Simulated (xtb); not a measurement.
**One shape, several levels: C3H5FZn (SMILES CC=[C](F)[ZnH])**

We compute a comparison of 3 runs (GFN2-xTB, GFN0-xTB, GFN1-xTB) of C3H5FZn. 

The results are computed with xtb 6.7.1.

10 further runs of the same task are left out: 10 set aside as unsound or not needed.

### Step 1. The structure to begin with

The species is C3H5FZn (10 atoms), meant as a singlet with charge 0. As SMILES, `CC=[C](F)[ZnH]`. The C3–F4 distance was set to 1.777 Å, away from the relaxed value.

Bond lengths: C1–C2 1.489 Å, C2–C3 1.329 Å, C3–Zn5 1.943 Å, C1–H6 1.094 Å, C1–H7 1.095 Å, C1–H8 1.094 Å, C2–H9 1.089 Å, Zn5–H10 1.537 Å. Some angles: C1–C2–C3 123.8°, C2–C3–Zn5 127.9°, C1–C2–H9 117.7°, C3–C2–H9 118.4°, C2–C1–H6 111.3°, C2–C1–H7 111.9°, C2–C1–H8 111.3°, C3–Zn5–H10 179.8°, H6–C1–H7 107.5°, H6–C1–H8 106.9°. A long bond or contact: C3–F4 1.777 Å.

### Step 2. Energy and forces at GFN2-xTB (run 1)

Input file input.inp:

```
$chrg 0
$spin 0
$end
```

Input file geom.xyz:

```xyz
10

C     -0.69432    -0.86876     1.27229
C      0.34778    -0.68616     0.22419
C      0.38988     0.35124    -0.60471
F      1.71590     0.38660    -1.78760
Zn    -0.83062     1.85994    -0.69241
H     -0.24992    -0.92126     2.27079
H     -1.41842    -0.04796     1.27639
H     -1.25122    -1.79866     1.12229
H      1.11828    -1.45116     0.13679
H     -1.79842     3.05154    -0.75821
```

On the command line:

```console
$ xtb geom.xyz --json --input input.inp --grad > out.txt
```

Standard output:

```text
* xtb version 6.7.1
[...]
          :  # basis functions                  25          :
[...]
          :  # electrons                        26          :
[...]
          :  Hamiltonian                  GFN2-xTB          :
[...]
          :  net charge                          0          :
          :  unpaired electrons                  0          :
[...]
   *** convergence criteria satisfied after 12 iterations ***
[...]
         ::                     SUMMARY                     ::
         :::::::::::::::::::::::::::::::::::::::::::::::::::::
         :: total energy             -14.158103034508 Eh    ::
         :: gradient norm              0.089813497519 Eh/a0 ::
         :: HOMO-LUMO gap              4.254343503880 eV    ::
         ::.................................................::
         :: SCC energy               -14.300093593418 Eh    ::
         :: -> isotropic ES            0.063330221662 Eh    ::
         :: -> anisotropic ES          0.001357168364 Eh    ::
         :: -> anisotropic XC          0.008187216900 Eh    ::
         :: -> dispersion             -0.005000205583 Eh    ::
         :: repulsion energy           0.141990558909 Eh    ::
         :: add. restraining           0.000000000000 Eh    ::
         :: total charge              -0.000000000000 e     ::
         :::::::::::::::::::::::::::::::::::::::::::::::::::::
[...]
        13        2.0000           -0.4020254             -10.9397 (HOMO)
        14                         -0.2456811              -6.6853 (LUMO)
[...]
          | TOTAL ENERGY              -14.158103034508 Eh   |
          | GRADIENT NORM               0.089813497519 Eh/α |
          | HOMO-LUMO GAP               4.254343503880 eV   |
           -------------------------------------------------
[...]
```

Standard error:

```text
normal termination of xtb
```

Wall time 0.082 s (1 thread of AMD EPYC, shared host).

### Step 3. Energy and forces at GFN0-xTB (run 2)

Input file mol.coord:

```
$coord
     -1.312070863398     -1.641718468030      2.404272092196  c
      0.657212731075     -1.296654477673      0.423650140975  c
      0.736770200921      0.663747404014     -1.142743843727  c
      3.242581057245      0.730568119780     -3.378074420381  f
     -1.569640534184      3.514777208236     -1.308472824857  zn
     -0.472276573614     -1.740929089573      4.291163627634  h
     -2.680421550239     -0.090631264937      2.412019969307  h
     -2.364459342202     -3.398974791319      2.120813173502  h
      2.113246710099     -2.742294963012      0.258488077683  h
     -3.398517477597      5.766574858341     -1.432816803857  h
$end
```

On the command line:

```console
$ xtb mol.coord --gfn0 --grad > run.log 2> xtb.err
```

Standard output:

```text
* xtb version 6.7.1
[...]
          :  # basis functions                  30          :
[...]
          :  # electrons                        26          :
[...]
 Zeroth order Hamiltonian       ...        0 min,  0.000 sec (  9.459%)
[...]
         ::                     SUMMARY                     ::
         :::::::::::::::::::::::::::::::::::::::::::::::::::::
         :: total energy             -13.786010416593 Eh    ::
         :: gradient norm              0.054878910054 Eh/a0 ::
         :: HOMO-LUMO gap              3.486756138366 eV    ::
         ::.................................................::
         :: H0 energy                -13.867110280107 Eh    ::
         :: repulsion energy           0.148936023946 Eh    ::
         :: electrostat energy        -0.065496058191 Eh    ::
         :: -> Gsolv                   0.000000000000 Eh    ::
         ::    -> Gsasa                0.000000000000 Eh    ::
         ::    -> Gshift               0.000000000000 Eh    ::
         :: dispersion energy         -0.002314447293 Eh    ::
         :: short-range corr.         -0.000025654948 Eh    ::
         :: add. restraining           0.000000000000 Eh    ::
         :: total charge              -0.000000000000 e     ::
         :::::::::::::::::::::::::::::::::::::::::::::::::::::
[...]
        13        2.0000           -0.4334590             -11.7950 (HOMO)
        14                         -0.3053230              -8.3083 (LUMO)
[...]
          | TOTAL ENERGY              -13.786010416593 Eh   |
          | GRADIENT NORM               0.054878910054 Eh/α |
          | HOMO-LUMO GAP               3.486756138366 eV   |
           -------------------------------------------------
[...]
```

Standard error:

```text
normal termination of xtb
```

It took 0.069 s on 1 thread of AMD EPYC, shared host.

### Step 4. Energy and gradient at GFN1-xTB (run 3)

Input file coord:

```
$coord angs
    -0.6943180    -0.8687600     1.2722860  C
     0.3477820    -0.6861600     0.2241860  C
     0.3898820     0.3512400    -0.6047140  C
     1.7159000     0.3866000    -1.7876000  F
    -0.8306180     1.8599400    -0.6924140  Zn
    -0.2499180    -0.9212600     2.2707860  H
    -1.4184180    -0.0479600     1.2763860  H
    -1.2512180    -1.7986600     1.1222860  H
     1.1182820    -1.4511600     0.1367860  H
    -1.7984180     3.0515400    -0.7582140  H
$end
```

On the command line:

```console
$ xtb coord --gfn1 --grad | tee xtb.out
```

Standard output:

```text
* xtb version 6.7.1
[...]
          :  # basis functions                  30          :
[...]
          :  # electrons                        26          :
[...]
          :  Hamiltonian                  GFN1-xTB          :
[...]
          :  net charge                          0          :
          :  unpaired electrons                  0          :
[...]
   *** convergence criteria satisfied after 11 iterations ***
[...]
         ::                     SUMMARY                     ::
         :::::::::::::::::::::::::::::::::::::::::::::::::::::
         :: total energy             -14.879990054462 Eh    ::
         :: gradient norm              0.108674688586 Eh/a0 ::
         :: HOMO-LUMO gap              4.114349218791 eV    ::
         ::.................................................::
         :: SCC energy               -15.017992098258 Eh    ::
         :: -> electrostatic           0.041788107140 Eh    ::
         :: repulsion energy           0.141022081437 Eh    ::
         :: dispersion energy         -0.003020037641 Eh    ::
         :: halogen bond corr.         0.000000000000 Eh    ::
         :: add. restraining           0.000000000000 Eh    ::
         :: total charge               0.000000000000 e     ::
         :::::::::::::::::::::::::::::::::::::::::::::::::::::
[...]
        13        2.0000           -0.4263780             -11.6023 (HOMO)
        14                         -0.2751785              -7.4880 (LUMO)
[...]
          | TOTAL ENERGY              -14.879990054462 Eh   |
          | GRADIENT NORM               0.108674688586 Eh/α |
          | HOMO-LUMO GAP               4.114349218791 eV   |
           -------------------------------------------------
[...]
```

Standard error:

```text
normal termination of xtb
```

It took 0.07 s on 1 thread of AMD EPYC, shared host.

### Step 5. All runs side by side

```tsv
run	level	energy (Eh)	dipole moment (D)	HOMO energy (eV)	LUMO energy (eV)	wall time
1	GFN2-xTB	-14.158103	4.71	-10.94	-6.69	0.082 s
2	GFN0-xTB	-13.786010	6.66	-11.79	-8.31	0.069 s
3	GFN1-xTB	-14.879990	4.61	-11.60	-7.49	0.07 s
```

### Step 6. Results

```
                       quantity         value
            run 3: total energy  -14.87999 Eh
           run 3: dipole moment        4.61 D
             run 3: HOMO energy     -11.60 eV
             run 3: LUMO energy      -7.49 eV
           run 3: HOMO–LUMO gap       4.11 eV
       run 3: dispersion energy  -7.93 kJ/mol
run 3: largest force on an atom    4.269 eV/Å
```

What this shows: The dipole moment (its size) runs from 4.61 D (GFN1-xTB) to 6.66 D (GFN0-xTB). The HOMO–LUMO gap runs from 3.49 eV (GFN0-xTB) to 4.25 eV (GFN2-xTB). Force-field and semi-empirical energies have zeros of their own, so their totals don't compare. All runs together took 0.22 s, the longest 0.082 s.
